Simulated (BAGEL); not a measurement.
**A workflow on CH5BO2 (SMILES COBO)**

Aim: a single-point energy (HF/def2-SV(P)), then a single-point energy (NEVPT2(2,2)/def2-SV(P)), then a single-point energy (CASPT2(2,2)/def2-SV(P)) of CH5BO2. 

The calculation is run with BAGEL 1.2.2.

2 further runs of the same task are left out: 2 set aside as unsound or not needed.

## 1. The structure to begin with

CH5BO2: 9 atoms, total charge 0, spin state singlet. As SMILES, `COBO`. One bond was lengthened or shortened from a relaxed shape.

Bond lengths: C1–O2 1.410 Å, O2–B3 1.356 Å, B3–O4 1.356 Å, C1–H5 1.094 Å, C1–H6 1.092 Å, C1–H7 1.092 Å, B3–H8 1.378 Å, O4–H9 0.962 Å. Some angles: C1–O2–B3 121.7°, O2–B3–O4 119.6°, O2–C1–H5 111.5°, O2–C1–H6 109.2°, O2–C1–H7 109.3°, O2–B3–H8 121.8°, O4–B3–H8 118.6°, B3–O4–H9 112.1°, H5–C1–H6 109.1°, H5–C1–H7 109.0°.

## 2. A single-point energy at HF/def2-SV(P) (density fitting with svp-jkfit) (run 1)

Contents of job.json:

```json
{ "bagel": [

{
  "title": "molecule",
  "basis": "def2-sv_p_.json",
  "df_basis": "svp-jkfit",
  "geometry": [
    { "atom": "C", "xyz": [  0.44215245,  1.77171840, -1.79432141 ] },
    { "atom": "O", "xyz": [ -0.30485629,  1.11579446,  0.67819625 ] },
    { "atom": "B", "xyz": [ -0.34529643, -1.31987354,  1.47301506 ] },
    { "atom": "O", "xyz": [ -1.08172270, -1.85731165,  3.86710909 ] },
    { "atom": "H", "xyz": [  0.98318104,  0.10554687, -2.89074051 ] },
    { "atom": "H", "xyz": [  2.04766376,  3.06523593, -1.69756743 ] },
    { "atom": "H", "xyz": [ -1.11989517,  2.72716393, -2.74731030 ] },
    { "atom": "H", "xyz": [  0.34752063, -3.28509990, -0.08995096 ] },
    { "atom": "H", "xyz": [ -1.52448553, -0.36027062,  4.80006687 ] }
  ]
},
{
  "title": "hf"
},
{
  "title": "print",
  "file": "orbitals.molden",
  "orbitals": "true"
}

]}
```

The basis set def2-SV(P) is read from a file made from the Basis Set Exchange's data (not shown).

The run is started by

```
$ BAGEL_NUM_THREADS=1 BAGEL job.json > job.out
```

Standard output:

```text
* using 1 threads per process

  ===============================================================
  ===============================================================

  *** Geometry ***

  { "atom" : "C", "xyz" : [      0.442152,      1.771718,     -1.794321 ] },
  { "atom" : "O", "xyz" : [     -0.304856,      1.115794,      0.678196 ] },
  { "atom" : "B", "xyz" : [     -0.345296,     -1.319874,      1.473015 ] },
[... 5 lines of this table left out ...]
  { "atom" : "H", "xyz" : [     -1.524486,     -0.360271,      4.800067 ] },

  Number of auxiliary basis functions:      394

  Since a DF basis is specified, we compute 2- and 3-index integrals:
    o Being stored without compression. Storage requirement is 0.014 GB

  Number of basis functions:       66
  Number of electrons      :       32

    * METHOD: MOLECULE                             0.21

  *** RHF ***

  === Nuclear Repulsion ===
   114.8466043334

      * DIIS with orbital gradients will be used.

  === RHF iteration (def2-sv_p_.json) ===
      0       -214.85969597          0.02470099           0.04
      1       -215.01971785          0.01515047           0.04
      2       -215.08554723          0.00175883           0.04
[... 10 lines of this table left out ...]
     13       -215.08702126          0.00000001           0.04
    * SCF iteration converged.

    * Permanent dipole moment:
           (   -0.068518,    -0.722099,     0.414374) a.u.

    * METHOD: HF                                   0.70

    * METHOD: PRINT                                0.02

  ===============================================================
```

It took 1.1 s on 1 thread of Arm Neoverse N1, shared host; peak memory 0.14 GiB.

## 3. The energy at NEVPT2(2,2)/def2-SV(P) (density fitting with svp-jkfit) (run 2)

Contents of job.json:

```json
{ "bagel": [

{
  "title": "molecule",
  "basis": "def2-sv_p_.json",
  "df_basis": "svp-jkfit",
  "geometry": [
    { "atom": "C", "xyz": [     0.44215245,     1.77171840,    -1.79432141 ] },
    { "atom": "O", "xyz": [    -0.30485629,     1.11579446,     0.67819625 ] },
    { "atom": "B", "xyz": [    -0.34529643,    -1.31987354,     1.47301506 ] },
    { "atom": "O", "xyz": [    -1.08172270,    -1.85731165,     3.86710909 ] },
    { "atom": "H", "xyz": [     0.98318104,     0.10554687,    -2.89074051 ] },
    { "atom": "H", "xyz": [     2.04766376,     3.06523593,    -1.69756743 ] },
    { "atom": "H", "xyz": [    -1.11989517,     2.72716393,    -2.74731030 ] },
    { "atom": "H", "xyz": [     0.34752063,    -3.28509990,    -0.08995096 ] },
    { "atom": "H", "xyz": [    -1.52448553,    -0.36027062,     4.80006687 ] }
  ]
},

{ "title": "hf" },

{ "title": "casscf", "nstate": 1, "nact": 2, "nclosed": 15, "active": [16, 23], "maxiter": 200, "natocc": "true" },

{ "title": "nevpt2", "nstate": 1, "nact": 2, "nclosed": 15, "active": [16, 23], "maxiter": 200, "natocc": "true", "ncore": 4 },

{ "title": "print", "file": "orbitals.molden", "orbitals": "true" }

]}
```

The basis set def2-SV(P) is read from a file made from the Basis Set Exchange's data (not shown).

The run is started by

```
$ BAGEL_NUM_THREADS=1 BAGEL job.json > job.out
```

Standard output:

```text
* using 1 threads per process

  ===============================================================
  ===============================================================

  *** Geometry ***

  { "atom" : "C", "xyz" : [      0.442152,      1.771718,     -1.794321 ] },
  { "atom" : "O", "xyz" : [     -0.304856,      1.115794,      0.678196 ] },
  { "atom" : "B", "xyz" : [     -0.345296,     -1.319874,      1.473015 ] },
[... 5 lines of this table left out ...]
  { "atom" : "H", "xyz" : [     -1.524486,     -0.360271,      4.800067 ] },

[... 23 lines left out ...]
    * SCF iteration converged.
[... 1 line left out ...]
    * Permanent dipole moment:
[... 27 lines left out ...]
    * Second-order optimization converged. *
[... 9 lines left out ...]
     * ci vector, state   0, <S^2> = 0.0000
[... 3 lines left out ...]
    * METHOD: CASSCF                               1.89

    * freezing 4 orbitals

  === DF-NEVPT2 calculation ===

    * 3-index integral transformation done
    * assembly done

      NEVPT2 correlation energy:   -0.5472157107      0.16

          (+0)     -0.5182419847
          (+0)'    -0.0051416850
          (+1)     -0.0062135327
          (+1)'    -0.0000000000
          (+2)     -0.0000788086
          (-1)     -0.0126994933
          (-1)'     0.0000000000
          (-2)     -0.0048402064

      NEVPT2 total energy:       -215.6517567684

    * METHOD: NEVPT2                               0.25

    * METHOD: PRINT                                0.02

  ===============================================================
```

Run time: 3.3 s. Hardware: 1 thread of Arm Neoverse N1, shared host; peak memory 0.14 GiB.

## 4. A single-point energy at CASPT2(2,2)/def2-SV(P) (density fitting with svp-jkfit) (run 3)

Contents of calc.json:

```json
{ "bagel": [

{
  "title": "molecule",
  "basis": "def2-sv_p_.json",
  "df_basis": "svp-jkfit",
  "angstrom": false,
  "geometry": [
    { "atom": "C", "xyz": [     0.44215245,     1.77171840,    -1.79432141 ] },
    { "atom": "O", "xyz": [    -0.30485629,     1.11579446,     0.67819625 ] },
    { "atom": "B", "xyz": [    -0.34529643,    -1.31987354,     1.47301506 ] },
    { "atom": "O", "xyz": [    -1.08172270,    -1.85731165,     3.86710909 ] },
    { "atom": "H", "xyz": [     0.98318104,     0.10554687,    -2.89074051 ] },
    { "atom": "H", "xyz": [     2.04766376,     3.06523593,    -1.69756743 ] },
    { "atom": "H", "xyz": [    -1.11989517,     2.72716393,    -2.74731030 ] },
    { "atom": "H", "xyz": [     0.34752063,    -3.28509990,    -0.08995096 ] },
    { "atom": "H", "xyz": [    -1.52448553,    -0.36027062,     4.80006687 ] }
  ]
},

{ "title": "hf" },

{ "title": "casscf", "nstate": 1, "nact": 2, "nclosed": 15, "active": [16, 23], "maxiter": 200, "natocc": true },

{ "title": "print", "file": "orbitals.molden", "orbitals": true },

{ "title": "smith", "method": "caspt2", "ms": true, "xms": true, "sssr": true, "shift": 0.2, "shift_imag": true, "ncore": 4 }

]}
```

The basis set def2-SV(P) is read from a file made from the Basis Set Exchange's data (not shown).

The run is started by

```
$ BAGEL_NUM_THREADS=1 BAGEL calc.json > calc.out
```

Standard output:

```text
* using 1 threads per process

  ===============================================================
  ===============================================================

  *** Geometry ***

  { "atom" : "C", "xyz" : [      0.442152,      1.771718,     -1.794321 ] },
  { "atom" : "O", "xyz" : [     -0.304856,      1.115794,      0.678196 ] },
  { "atom" : "B", "xyz" : [     -0.345296,     -1.319874,      1.473015 ] },
[... 5 lines of this table left out ...]
  { "atom" : "H", "xyz" : [     -1.524486,     -0.360271,      4.800067 ] },

[... 25 lines left out ...]
    * Permanent dipole moment:
[... 37 lines left out ...]
     * ci vector, state   0, <S^2> = 0.0000
[... 21 lines left out ...]
       #      aibj      arbs      arbi      airj      risj      airs      arst      rist         Etot      error   time
[... 8 lines left out ...]
      ------------------------------------------------------------------------------------------------------------------

    * CASPT2 energy : state  0     -215.6550970547
        w/o shift correction       -215.6530702582
        reference weight              0.8659460132

    * METHOD: SMITH                                0.59

  ===============================================================
```

Run time: 3.9 s. Hardware: 1 thread of Arm Neoverse N1, shared host; peak memory 0.14 GiB.

## 5. Results

```
                                   quantity          value
         run 1, HF/def2-SV(P): total energy  -215.08702 Eh
        run 1, HF/def2-SV(P): dipole moment         2.12 D
          run 1, HF/def2-SV(P): HOMO energy      -12.68 eV
          run 1, HF/def2-SV(P): LUMO energy        4.92 eV
        run 1, HF/def2-SV(P): HOMO–LUMO gap       17.60 eV
run 2, NEVPT2(2,2)/def2-SV(P): total energy  -215.65176 Eh
run 3, CASPT2(2,2)/def2-SV(P): total energy  -215.65510 Eh
```
